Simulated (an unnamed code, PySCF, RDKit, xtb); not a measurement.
# SiNH4O2F: a search for the lowest isomer, part 2 of 2

Only the formula SiNH4O2F is given. Aim: find the structure of lowest free energy at 298.15 K, then its properties.

xtb, the unnamed code and PySCF; isolated molecules. The steps go on from the part before.

## Step 13: Density, orbitals and dipole (PBE0/def2-TZVPD)

Contents of input.yaml:

```yaml
crystal:
  periodic: [false, false, false]
  atoms:
    - symbol: F
      position_ang: [-0.900932, 0.034408, 1.556352]
    - symbol: N
      position_ang: [1.002225, -1.774451, 1.508437]
    - symbol: O
      position_ang: [1.355048, 0.741914, 0.321638]
    - symbol: O
      position_ang: [-0.267678, -0.948628, -0.851359]
    - symbol: Si
      position_ang: [0.301476, -0.492254, 0.623579]
    - symbol: H
      position_ang: [1.660559, -2.394765, 1.053364]
    - symbol: H
      position_ang: [0.422947, -2.278024, 2.168843]
    - symbol: H
      position_ang: [1.846912, 1.056156, 1.093260]
    - symbol: H
      position_ang: [-0.313117, -0.237639, -1.506783]
basis:
  gaussian:
    orbitals: def2-TZVPD
hamiltonian:
  xc: pbe0
output:
  forces: true
  orbitals: {seedname: orbitals}
```

Started as:

```console
$ dft run input.yaml --threads 1 --pin off --max-ram 2610MiB --events-out events.jsonl --progress --plain --runs-dir runs
```

Standard output (excerpt; [...] marks lines left out):

```text
Warning: RAYON_NUM_THREADS=1 ignored (pool sized by the plan → 1); use --threads N
Functional definition: PBE0
  name "PBE0"
[...]
1244 factors; their error is unknown
[...]
mean field -16241.78251883 eV, -596.8744984916 hartree, gradient 7.3e-6 eV, S^2 0.000000; 0 other end points of the search recorded, 0 dependent functions left out
[...]
reference -16241.78256435 eV, -596.8745001643 hartree; 25, 25 occupied and 211, 211 virtual orbitals, 1244 factors
[...]
Atom 4 at     0.301476    -0.492254     0.623579 Å, force    -0.035756     0.074891    -0.069932 eV/Å
Atom 5 at     1.660559    -2.394765     1.053364 Å, force    -0.135911     0.142838     0.114538 eV/Å
Atom 6 at     0.422947    -2.278024     2.168843 Å, force     0.131522     0.113382    -0.137927 eV/Å
Atom 7 at     1.846912     1.056156     1.093260 Å, force    -0.195096    -0.095355    -0.350934 eV/Å
Atom 8 at    -0.313117    -0.237639    -1.506783 Å, force     0.000318    -0.333746     0.246774 eV/Å
Dipole moment:     0.303130    -0.112677     0.053659 e Å
```

Wall time 11 s (1 thread of Intel Xeon Platinum 8488C (Sapphire Rapids), shared host); peak memory 0.62 GiB.

## Step 14: Frequencies after a tight-binding relaxation (GFN2-xTB)

Contents of start.xyz:

```xyz
9
c574a
F     -0.900932     0.034408     1.556352
N      1.002225    -1.774451     1.508437
O      1.355048     0.741914     0.321638
O     -0.267678    -0.948628    -0.851359
Si     0.301476    -0.492254     0.623579
H      1.660559    -2.394765     1.053364
H      0.422947    -2.278024     2.168843
H      1.846912     1.056156     1.093260
H     -0.313117    -0.237639    -1.506783
```

Started as:

```console
$ xtb start.xyz --gfn 2 --ohess tight
```

Standard output (excerpt; [...] marks lines left out):

```text
[...]
         ::                     SUMMARY                     ::
         :::::::::::::::::::::::::::::::::::::::::::::::::::::
         :: total energy             -19.729470631224 Eh    ::
         :: gradient norm              0.000392581814 Eh/a0 ::
         :: HOMO-LUMO gap              8.501560604652 eV    ::
         ::.................................................::
         :: SCC energy               -19.861966325207 Eh    ::
         :: -> isotropic ES            0.090294663640 Eh    ::
         :: -> anisotropic ES         -0.001333820407 Eh    ::
         :: -> anisotropic XC         -0.000018657549 Eh    ::
         :: -> dispersion             -0.004586205325 Eh    ::
         :: repulsion energy           0.132495693983 Eh    ::
         :: add. restraining           0.000000000000 Eh    ::
         :: total charge              -0.000000000000 e     ::
         :::::::::::::::::::::::::::::::::::::::::::::::::::::
[...]
          | TOTAL ENERGY              -19.729470631232 Eh   |
          | TOTAL ENTHALPY            -19.665104443095 Eh   |
          | TOTAL FREE ENERGY         -19.703833142846 Eh   |
          | GRADIENT NORM               0.000392525915 Eh/α |
[...]
```

## Step 15: Electronic excitations (TD-PBE0/def2-SVPD)

An in-house driver calls PySCF's response routines at TD-PBE0/def2-SVPD; it has no typed input.

Standard output:

```text
coarse grid: 8424 points
cycle   1  E = -596.1457774022  dE =  5.533e-01  |g| = 9.958e-01  |ddm| = 3.761e+00
cycle   2  E = -595.9614909816  dE =  1.843e-01  |g| = 1.412e+00  |ddm| = 2.658e+00
cycle   3  E = -596.3277626625  dE = -3.663e-01  |g| = 8.661e-02  |ddm| = 1.499e+00
cycle   4  E = -596.3288226288  dE = -1.060e-03  |g| = 4.762e-02  |ddm| = 1.264e-01
cycle   5  E = -596.3292598772  dE = -4.372e-04  |g| = 4.051e-03  |ddm| = 5.636e-02
cycle   6  E = -596.3292624787  dE = -2.602e-06  |g| = 1.400e-03  |ddm| = 6.439e-03
final grid: 78432 points
cycle   7  E = -596.4090737482  dE = -1.610e-05  |g| = 7.717e-03  |ddm| = 6.046e-02
cycle   8  E = -596.4090578383  dE =  1.591e-05  |g| = 1.193e-02  |ddm| = 1.624e-02
cycle   9  E = -596.4090852592  dE = -2.742e-05  |g| = 2.371e-04  |ddm| = 1.094e-02
cycle  10  E = -596.4090852647  dE = -5.518e-09  |g| = 1.765e-04  |ddm| = 4.409e-04
cycle  11  E = -596.4090852709  dE = -6.152e-09  |g| = 3.196e-05  |ddm| = 2.100e-04
cycle  12  E = -596.4090852711  dE = -1.944e-10  |g| = 8.658e-06  |ddm| = 5.720e-05
converged SCF energy = -596.4090852711

Static polarisability (au): isotropic 39.935, principal 37.029 40.175 42.603

Singlet excitations
state   eV       nm        f      main configurations
  1   6.8271    181.6   0.04977   H->L 0.96
  2   8.0105    154.8   0.00405   H->L+2 0.69, H-1->L 0.25
  3   8.1546    152.0   0.00118   H-1->L 0.68, H->L+2 0.26
  4   8.3776    148.0   0.04117   H->L+1 0.92
  5   8.6186    143.9   0.06465   H-2->L 0.84, H-1->L+1 0.09
  6   8.8838    139.6   0.00162   H->L+4 0.66, H->L+3 0.32
  7   8.9481    138.6   0.00053   H->L+3 0.61, H->L+4 0.29
  8   9.2501    134.0   0.07018   H-3->L 0.87

Triplet excitations (Tamm-Dancoff, eV): 6.5146 7.7151 7.9186
```

The roots found:

| excited state | energy (eV) | strength |
| --- | --- | --- |
| 1 | 6.827 | 0.0498 |
| 2 | 8.011 | 0.0040 |
| 3 | 8.155 | 0.0012 |
| 4 | 8.378 | 0.0412 |
| 5 | 8.619 | 0.0646 |
| 6 | 8.884 | 0.0016 |
| 7 | 8.948 | 0.0005 |
| 8 | 9.250 | 0.0702 |

## Step 16: NMR shieldings (GIAO PBE0/pcSseg-1)

An in-house driver calls PySCF's response routines at GIAO PBE0/pcSseg-1; it has no typed input.

Standard output:

```text
coarse grid: 8424 points
cycle   1  E = -596.4229929394  dE =  5.930e-01  |g| = 1.068e+00  |ddm| = 2.742e+00
cycle   2  E = -596.2668811031  dE =  1.561e-01  |g| = 1.446e+00  |ddm| = 1.341e+00
cycle   3  E = -596.6166742483  dE = -3.498e-01  |g| = 7.733e-02  |ddm| = 8.087e-01
cycle   4  E = -596.6174810866  dE = -8.068e-04  |g| = 4.371e-02  |ddm| = 6.681e-02
cycle   5  E = -596.6178216089  dE = -3.405e-04  |g| = 5.238e-03  |ddm| = 2.491e-02
cycle   6  E = -596.6178265244  dE = -4.916e-06  |g| = 1.411e-03  |ddm| = 4.704e-03
final grid: 78432 points
cycle   7  E = -596.6673682255  dE = -1.749e-05  |g| = 8.822e-03  |ddm| = 1.151e-02
cycle   8  E = -596.6673517341  dE =  1.649e-05  |g| = 1.300e-02  |ddm| = 1.136e-02
cycle   9  E = -596.6673817644  dE = -3.003e-05  |g| = 2.917e-04  |ddm| = 6.929e-03
cycle  10  E = -596.6673817721  dE = -7.638e-09  |g| = 1.895e-04  |ddm| = 2.356e-04
cycle  11  E = -596.6673817787  dE = -6.652e-09  |g| = 3.387e-05  |ddm| = 1.203e-04
cycle  12  E = -596.6673817789  dE = -1.777e-10  |g| = 1.008e-05  |ddm| = 2.057e-05
converged SCF energy = -596.6673817789

GIAO shielding tensors (ppm)
atom      isotropic    diamagn.    paramagn.     s11        s22        s33       span
  0 F      325.646     472.094    -146.448    286.200    290.091    400.647    114.447
  1 N      248.612     318.759     -70.147    216.886    251.368    277.582     60.696
  2 O      277.668     390.422    -112.754    256.586    259.969    316.450     59.864
  3 O      284.186     390.517    -106.331    256.408    271.479    324.671     68.263
  4 Si     408.002     880.200    -472.197    378.176    421.693    424.137     45.961
  5 H       30.841      29.788       1.052     23.776     26.356     42.391     18.616
  6 H       30.555      29.450       1.105     23.423     26.328     41.913     18.490
  7 H       29.341      30.123      -0.782     21.683     23.878     42.461     20.778
  8 H       29.085      32.125      -3.040     20.933     24.046     42.276     21.344
```

Isotropic shieldings, averaged over atoms that the bond graph makes equivalent (absolute, not shifts):

| atoms | shielding (ppm) |
| --- | --- |
| F1 | 325.6 |
| N2 | 248.6 |
| O3, O4 | 280.9 |
| Si5 | 408.0 |
| H6, H7 | 30.70 |
| H8, H9 | 29.21 |

## Step 17: The cation at the same geometry (PBE0/def2-TZVPD)

Changes to input.yaml since step 13:

```diff
@@ -5,3 +5,3 @@
       position_ang: [-0.900932, 0.034408, 1.556352]
-    - symbol: N
+    - symbol: "N"
       position_ang: [1.002225, -1.774451, 1.508437]
@@ -24,6 +24,7 @@
     orbitals: def2-TZVPD
+total_charge: 1
+magnetization:
+  spin_polarized: true
+  initial_magnetization: 1
 hamiltonian:
   xc: pbe0
-output:
-  forces: true
-  orbitals: {seedname: orbitals}
```

Started as:

```console
$ dft run input.yaml --threads 1 --pin off --max-ram 2610MiB --events-out events.jsonl --progress --plain --runs-dir runs
```

Standard output (excerpt; [...] marks lines left out):

```text
Warning: RAYON_NUM_THREADS=1 ignored (pool sized by the plan → 1); use --threads N
[... 2 set-up lines as earlier in the session ...]
[...]
1244 factors; their error is unknown
[...]
mean field -16231.19766430 eV, -596.4855122621 hartree, gradient 2.8e-5 eV, S^2 0.756601; 4 other end points of the search recorded, 0 dependent functions left out
reference -16231.19770836 eV, -596.4855138814 hartree; 25, 24 occupied and 211, 212 virtual orbitals, 1244 factors
Total energy: -16231.19770836 eV, -596.4855138814 hartree
```

Run time: 24 s. Hardware: 1 thread of Intel Xeon Platinum 8488C (Sapphire Rapids), shared host; peak memory 0.72 GiB.

Difference from the parent: 10.58 eV.

## Step 18: The anion at the same geometry (PBE0/def2-TZVPD)

Contents of input.yaml:

```yaml
basis:
  gaussian:
    orbitals: def2-TZVPD
crystal:
  periodic: [false, false, false]
  atoms:
    - {symbol: F, position_ang: [-0.900932, 0.034408, 1.556352]}
    - {symbol: N, position_ang: [1.002225, -1.774451, 1.508437]}
    - {symbol: O, position_ang: [1.355048, 0.741914, 0.321638]}
    - {symbol: O, position_ang: [-0.267678, -0.948628, -0.851359]}
    - {symbol: Si, position_ang: [0.301476, -0.492254, 0.623579]}
    - {symbol: H, position_ang: [1.660559, -2.394765, 1.053364]}
    - {symbol: H, position_ang: [0.422947, -2.278024, 2.168843]}
    - {symbol: H, position_ang: [1.846912, 1.056156, 1.093260]}
    - {symbol: H, position_ang: [-0.313117, -0.237639, -1.506783]}
total_charge: -1
magnetization:
  spin_polarized: true
  initial_magnetization: 1
hamiltonian:
  xc: pbe0
scf:
  lower_state_search: off
```

Started as:

```console
$ dft run input.yaml --threads 1 --pin off --max-ram 2610MiB --events-out events.jsonl --progress --plain --runs-dir runs
```

Standard output (excerpt; [...] marks lines left out):

```text
Warning: RAYON_NUM_THREADS=1 ignored (pool sized by the plan → 1); use --threads N
[... 2 set-up lines as earlier in the session ...]
[...]
1244 factors; their error is unknown
[...]
mean field -16241.11447225 eV, -596.8499482325 hartree, gradient 4.8e-6 eV, S^2 0.750290; 0 other end points of the search recorded, 0 dependent functions left out
reference -16241.11450455 eV, -596.8499494194 hartree; 26, 25 occupied and 210, 211 virtual orbitals, 1244 factors
Total energy: -16241.11450455 eV, -596.8499494194 hartree
Checks for a lower state left out: stability, starts, cluster_reference, orbital_swaps, neighbouring_geometries, increment
```

Run time: 11 s. Hardware: 1 thread of Intel Xeon Platinum 8488C (Sapphire Rapids), shared host; peak memory 0.65 GiB.

Parent less the species with the added electron: -0.67 eV. The extra electron isn't bound at this geometry, so the number measures the basis, not the molecule.

## Step 19: The triplet at the same geometry (PBE0/def2-TZVPD)

Contents of input.yaml:

```yaml
crystal:
  periodic: [false, false, false]
  atoms:
    - {symbol: F, position_ang: [-0.900932, 0.034408, 1.556352]}
    - {symbol: "N", position_ang: [1.002225, -1.774451, 1.508437]}
    - {symbol: O, position_ang: [1.355048, 0.741914, 0.321638]}
    - {symbol: O, position_ang: [-0.267678, -0.948628, -0.851359]}
    - {symbol: Si, position_ang: [0.301476, -0.492254, 0.623579]}
    - {symbol: H, position_ang: [1.660559, -2.394765, 1.053364]}
    - {symbol: H, position_ang: [0.422947, -2.278024, 2.168843]}
    - {symbol: H, position_ang: [1.846912, 1.056156, 1.093260]}
    - {symbol: H, position_ang: [-0.313117, -0.237639, -1.506783]}
basis:
  gaussian:
    orbitals: def2-TZVPD
magnetization:
  spin_polarized: true
  initial_magnetization: 2
hamiltonian:
  xc: {name: PBE0}
```

Started as:

```console
$ dft run input.yaml --threads 1 --pin off --max-ram 2610MiB --events-out events.jsonl --progress --plain --runs-dir runs
```

Standard output (excerpt; [...] marks lines left out):

```text
Warning: RAYON_NUM_THREADS=1 ignored (pool sized by the plan → 1); use --threads N
[... 2 set-up lines as earlier in the session ...]
[...]
1244 factors; their error is unknown
[...]
mean field -16235.40559993 eV, -596.6401510443 hartree, gradient 2.7e-5 eV, S^2 2.003424; 2 other end points of the search recorded, 0 dependent functions left out
reference -16235.40564421 eV, -596.6401526716 hartree; 26, 24 occupied and 210, 212 virtual orbitals, 1244 factors
Total energy: -16235.40564421 eV, -596.6401526716 hartree
```

Run time: 18 s. Hardware: 1 thread of Intel Xeon Platinum 8488C (Sapphire Rapids), shared host; peak memory 0.72 GiB.

It lies 6.38 eV above the singlet.

## Step 20: Outcome

The summary covers parts 1 to 2.

```
                                               quantity                                                                    value
                                 lowest structure found                                                N[Si](O)(O)F, singlet, C1
                                          next finalist            [NH3][Si]([O])([OH])[F] ‡, singlet, 28.4 kcal/mol higher in G
              share at equilibrium, among the finalists                                                                  100.0 %
                                                 funnel  45 starts, 40 minima at GFN2-xTB, 8 screening runs, 3 relaxed, 3 ranked
harmonic wavenumbers, lowest and highest (B3LYP/6-31G*)                                                        147 and 3804 cm⁻¹
                    rotational constants, same geometry                                               0.136, 0.1245, 0.1229 cm⁻¹
                        dipole moment (PBE0/def2-TZVPD)                                                                   1.57 D
                          HOMO energy (PBE0/def2-TZVPD)                                                                 -8.15 eV
                          LUMO energy (PBE0/def2-TZVPD)                                                                 -0.35 eV
                        HOMO–LUMO gap (PBE0/def2-TZVPD)                                                                  7.80 eV
                  lowest excitation (TD-PBE0/def2-SVPD)                                                      6.83 eV (f = 0.050)
           strongest of the states computed, same level                                                      9.25 eV (f = 0.070)
    lowest triplet excitation, same level, Tamm-Dancoff                                                                  6.51 eV
                             vertical ionisation energy                                                                 10.58 eV
                             vertical electron affinity                       -0.67 eV (unbound: the value depends on the basis)
                          vertical triplet less singlet                                                                 +6.38 eV
```

In words: The lowest structure found is `N[Si](O)(O)F`. Among the finalists first place is clear (28.4 kcal/mol); structures outside the list aren't covered. GFN2-xTB, HF/STO-3G, r2SCAN-D4/def2-SVP, B3LYP/6-31G*, HF/def2-SVP and MP2/def2-SVP already put its bonding pattern lowest among the structures in one piece. The search is not exhaustive (a finite list of starts, one conformer a finalist), so a lower isomer can't be ruled out. Patterns outside the rules of the enumeration were met only by chance. The lowest isomer need not be the one that is made and kept in a bottle, which depends on barriers.

‡ marks the bonded skeleton alone, with all bonds drawn single: no Lewis structure was assigned that passes a check against the bond lengths.
